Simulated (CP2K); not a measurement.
**SnHClOF (SMILES [OH][Sn]([F])[Cl]): PM3**

What is the vertical ionisation energy of SnHClOF at PM3? 

Program for the calculation: CP2K 2026.2.

2 further runs of the same task are left out: 2 set aside as unsound or not needed.

## Step 1: The system as given

SnHClOF: 5 atoms, total charge 0, spin state doublet. SMILES: `[OH][Sn]([F])[Cl]`. Geometry: a GFN2-xTB relaxation, a rough one for these elements and not checked as a minimum. This is one conformer, not always the lowest.

Bond lengths: O1–Sn2 2.088 Å, Sn2–F3 2.131 Å, Sn2–Cl4 2.418 Å, O1–H5 0.958 Å. Angles: O1–Sn2–F3 100.6°, O1–Sn2–Cl4 107.7°, F3–Sn2–Cl4 110.5°, Sn2–O1–H5 118.6°.

## Step 2: Energy and forces at PM3

Contents of qs.inp:

```
&GLOBAL
    PROJECT_NAME qs
    RUN_TYPE ENERGY_FORCE
    PRINT_LEVEL MEDIUM
&END GLOBAL

&FORCE_EVAL
    METHOD Quickstep
    &DFT
        MULTIPLICITY 2
        UKS T
        # Quickstep
        &QS
            METHOD PM3
            EPS_DEFAULT 1.0E-10
            &SE
                &COULOMB
                    CUTOFF [angstrom] 50
                    RC_RANGE [angstrom] 0
                &END COULOMB
                &EXCHANGE
                    CUTOFF [angstrom] 50
                    RC_RANGE [angstrom] 0
                &END EXCHANGE
            &END SE
        &END QS
        &POISSON
            PERIODIC NONE
            POISSON_SOLVER ANALYTIC
        &END POISSON
        # self-consistent field
        &SCF
            SCF_GUESS ATOMIC
            EPS_SCF 1.0E-06
            MAX_SCF 80
            ADDED_MOS 2
            &DIAGONALIZATION
                ALGORITHM STANDARD
            &END DIAGONALIZATION
            &MIXING
                METHOD DIRECT_P_MIXING
                ALPHA 0.4
            &END MIXING
        &END SCF
        # extra output
        &PRINT
            &MOMENTS
                PERIODIC F
                REFERENCE COM
                MAX_MOMENT 1
            &END MOMENTS
            &MO ON
                ENERGIES T
                OCCUPATION_NUMBERS T
                NDIGITS 6
                &EACH
                    QS_SCF 0
                &END EACH
                ADD_LAST NUMERIC
            &END MO
            &HIRSHFELD OFF
            &END HIRSHFELD
        &END PRINT
    &END DFT
    # structure
    &SUBSYS
        # vacuum box
        &CELL
            ABC 19.1 19 19.1
            PERIODIC NONE
        &END CELL
        &COORD
            O     -0.604840     0.590610    -1.209320
            Sn     0.317930    -0.801400     0.043260
            F      1.741320     0.440310     1.029840
            Cl    -1.344030    -1.596470     1.610070
            H     -0.110380     1.366940    -1.473840
        &END COORD
        &TOPOLOGY
            &CENTER_COORDINATES
            &END CENTER_COORDINATES
        &END TOPOLOGY
    &END SUBSYS
    &PRINT
        &FORCES ON
        &END FORCES
    &END PRINT
&END FORCE_EVAL
```

Started as:

```
OMP_NUM_THREADS=1 cp2k.psmp qs.inp > qs.out
```

Log:

```text
CP2K| version string:                                       CP2K version 2026.2
[...]
 GLOBAL| Method name                                                        CP2K
[...]
 GLOBAL| Run type                                                   ENERGY_FORCE
[...]
                             - Atoms:                                          5
[...]
                             - Spherical basis functions:                     17
[...]
 Number of electrons:                                                         13
[...]
     1 P_Mix/Diag. 0.40E+00    0.0     0.45730709       -39.2418719137 -3.92E+01
[...]
    17 DIIS/Diag.  0.28E-06    0.0     0.00000098       -42.2162264530 -2.00E-11
  *** SCF run converged in    17 steps ***
  Core-core repulsion energy [eV]:                           1120.38123309171942
  Core Hamiltonian energy [eV]:                             -1914.26100912806510
  Two-electron integral energy [eV]:                         -709.76433390408522
  Electronic energy [eV]:                                   -2269.14317608010788
  Total energy [eV]:                                        -1148.76194298838845
  Atomic reference energy [eV]:                              1144.06466358434159
  Heat of formation [kcal/mol]:                              -108.32184495913260
[...]
 SE_DIPOLE| Moment [Debye]         -1.93230412       1.29885697       2.93533916
 SE_DIPOLE| Derivative [a.u.]       0.00000000       0.00000000       0.00000000
 ENERGY| Total FORCE_EVAL ( QS ) energy [hartree]            -42.216226453022678
 FORCES| Atomic forces [hartree/bohr]
 FORCES|   Atom     x               y               z               |f|
 FORCES|      1  3.16907262E-02 -2.16675396E-02  2.65639779E-02   4.66843585E-02
 FORCES|      2  9.84260097E-03  7.19648397E-02  7.60739210E-03   7.30320981E-02
 FORCES|      3 -4.57176780E-02 -3.99640611E-02 -3.04256328E-02   6.79187117E-02
 FORCES|      4  1.20618529E-02  5.56139173E-03 -9.94280787E-03   1.65914677E-02
 FORCES|      5 -7.87750206E-03 -1.58946306E-02  6.19707066E-03   1.87909022E-02
 FORCES| Sum     4.44089210E-16  3.33066907E-16  1.66533454E-16
 FORCES| Total atomic force                                       5.79553434E-16
[...]
```

Run time: 0.28 s. Hardware: 1 thread of Arm Neoverse V1, shared host.

## Step 3: The singlet cation

Contents of mol.inp:

```
&global
    project_name mol
    run_type ENERGY_FORCE
    print_level MEDIUM
&end global

&force_eval
    method QUICKSTEP
    &dft
        charge 1
        &qs
            method PM3
            eps_default 1.0E-10
            &se
                &coulomb
                    cutoff [angstrom] 50
                    rc_range [angstrom] 0
                &end coulomb
                &exchange
                    cutoff [angstrom] 50
                    rc_range [angstrom] 0
                &end exchange
            &end se
        &end qs
        &poisson
            periodic NONE
            poisson_solver ANALYTIC
        &end poisson
        &scf
            scf_guess ATOMIC
            eps_scf 1.0E-06
            max_scf 150
            added_mos 2
            &diagonalization
                algorithm STANDARD
            &end diagonalization
            &mixing
                method DIRECT_P_MIXING
                alpha 0.4
            &end mixing
        &end scf
        &print
            &moments
                periodic F
                reference COM
                max_moment 1
            &end moments
            &mo ON
                energies T
                occupation_numbers T
                ndigits 6
                &each
                    qs_scf 0
                &end each
                add_last NUMERIC
            &end mo
            &hirshfeld OFF
            &end hirshfeld
        &end print
    &end dft
    &subsys
        &cell
            abc 19.1 19 19.1
            periodic NONE
        &end cell
        &coord
            O     -0.604840     0.590610    -1.209320
            Sn     0.317930    -0.801400     0.043260
            F      1.741320     0.440310     1.029840
            Cl    -1.344030    -1.596470     1.610070
            H     -0.110380     1.366940    -1.473840
        &end coord
        &topology
            &center_coordinates
            &end center_coordinates
        &end topology
    &end subsys
    &print
        &forces ON
        &end forces
    &end print
&end force_eval
```

Started as:

```
OMP_NUM_THREADS=1 cp2k.psmp -i mol.inp > mol.out 2>&1
```

Log:

```text
CP2K| version string:                                       CP2K version 2026.2
[...]
 GLOBAL| Method name                                                        CP2K
[...]
 GLOBAL| Run type                                                   ENERGY_FORCE
[...]
                             - Atoms:                                          5
[...]
                             - Spherical basis functions:                     17
[...]
 Number of electrons:                                                         24
[...]
     1 P_Mix/Diag. 0.40E+00    0.0     0.66931664       -38.6026342045 -3.86E+01
[...]
    25 DIIS/Diag.  0.19E-06    0.0     0.00000062       -41.8363382620 -1.09E-12
  *** SCF run converged in    25 steps ***
  Core-core repulsion energy [eV]:                           1120.38123309171942
  Core Hamiltonian energy [eV]:                             -1859.26432931873796
  Two-electron integral energy [eV]:                         -799.08312674362844
  Electronic energy [eV]:                                   -2258.80589269055190
  Total energy [eV]:                                        -1138.42465959883270
  Atomic reference energy [eV]:                              1144.06466358434159
  Heat of formation [kcal/mol]:                               130.06159198468671
[...]
 SE_DIPOLE| Moment [Debye]          0.17346601       2.57912215       1.86697982
 SE_DIPOLE| Derivative [a.u.]       0.00000000       0.00000000       0.00000000
 ENERGY| Total FORCE_EVAL ( QS ) energy [hartree]            -41.836338261957039
 FORCES| Atomic forces [hartree/bohr]
 FORCES|   Atom     x               y               z               |f|
 FORCES|      1  3.97267680E-02 -3.69288729E-02  3.54979688E-02   6.48233256E-02
 FORCES|      2  4.37539933E-03  1.01015009E-01  1.54030197E-02   1.02276239E-01
 FORCES|      3 -5.20189217E-02 -5.19413433E-02 -3.97099978E-02   8.35509144E-02
 FORCES|      4  1.42963232E-02 -1.31585601E-04 -1.25502991E-02   1.90239895E-02
 FORCES|      5 -6.37956877E-03 -1.20132067E-02  1.35930840E-03   1.36698117E-02
 FORCES| Sum     0.00000000E+00 -2.77555756E-16 -7.21644966E-16
 FORCES| Total atomic force                                       7.73180868E-16
[...]
```

Run time: 0.28 s. Hardware: 1 thread of Arm Neoverse V1, shared host.

## Step 4: Outcome

At PM3:

| quantity | value |
| --- | --- |
| doublet SnHClOF: total energy | -42.21623 Eh |
| doublet SnHClOF: dipole moment | 3.75 D |
| doublet SnHClOF: HOMO energy (highest over α and β) | -10.60 eV |
| doublet SnHClOF: LUMO energy (lowest over α and β) | -3.81 eV |
| doublet SnHClOF: heat of formation at this unrelaxed shape | -108.3 kcal/mol |
| doublet SnHClOF: largest force on an atom | 3.755 eV/Å |
| singlet cation: total energy | -41.83634 Eh |
| singlet cation: HOMO energy | -16.91 eV |
| singlet cation: LUMO energy | -10.02 eV |
| singlet cation: HOMO–LUMO gap | 6.90 eV |
| singlet cation: heat of formation at this unrelaxed shape | 130.1 kcal/mol |
| singlet cation: largest force on an atom | 5.259 eV/Å |
| vertical ionisation energy (to the singlet cation) | 10.337 eV |

The vertical ionisation energy comes to 10.34 eV (238 kcal/mol). The largest force (doublet SnHClOF) is 3.76 eV/Å: the shape isn't a stationary point for this species at this level. Only the singlet of the ionised species was computed; a triplet could lie lower.
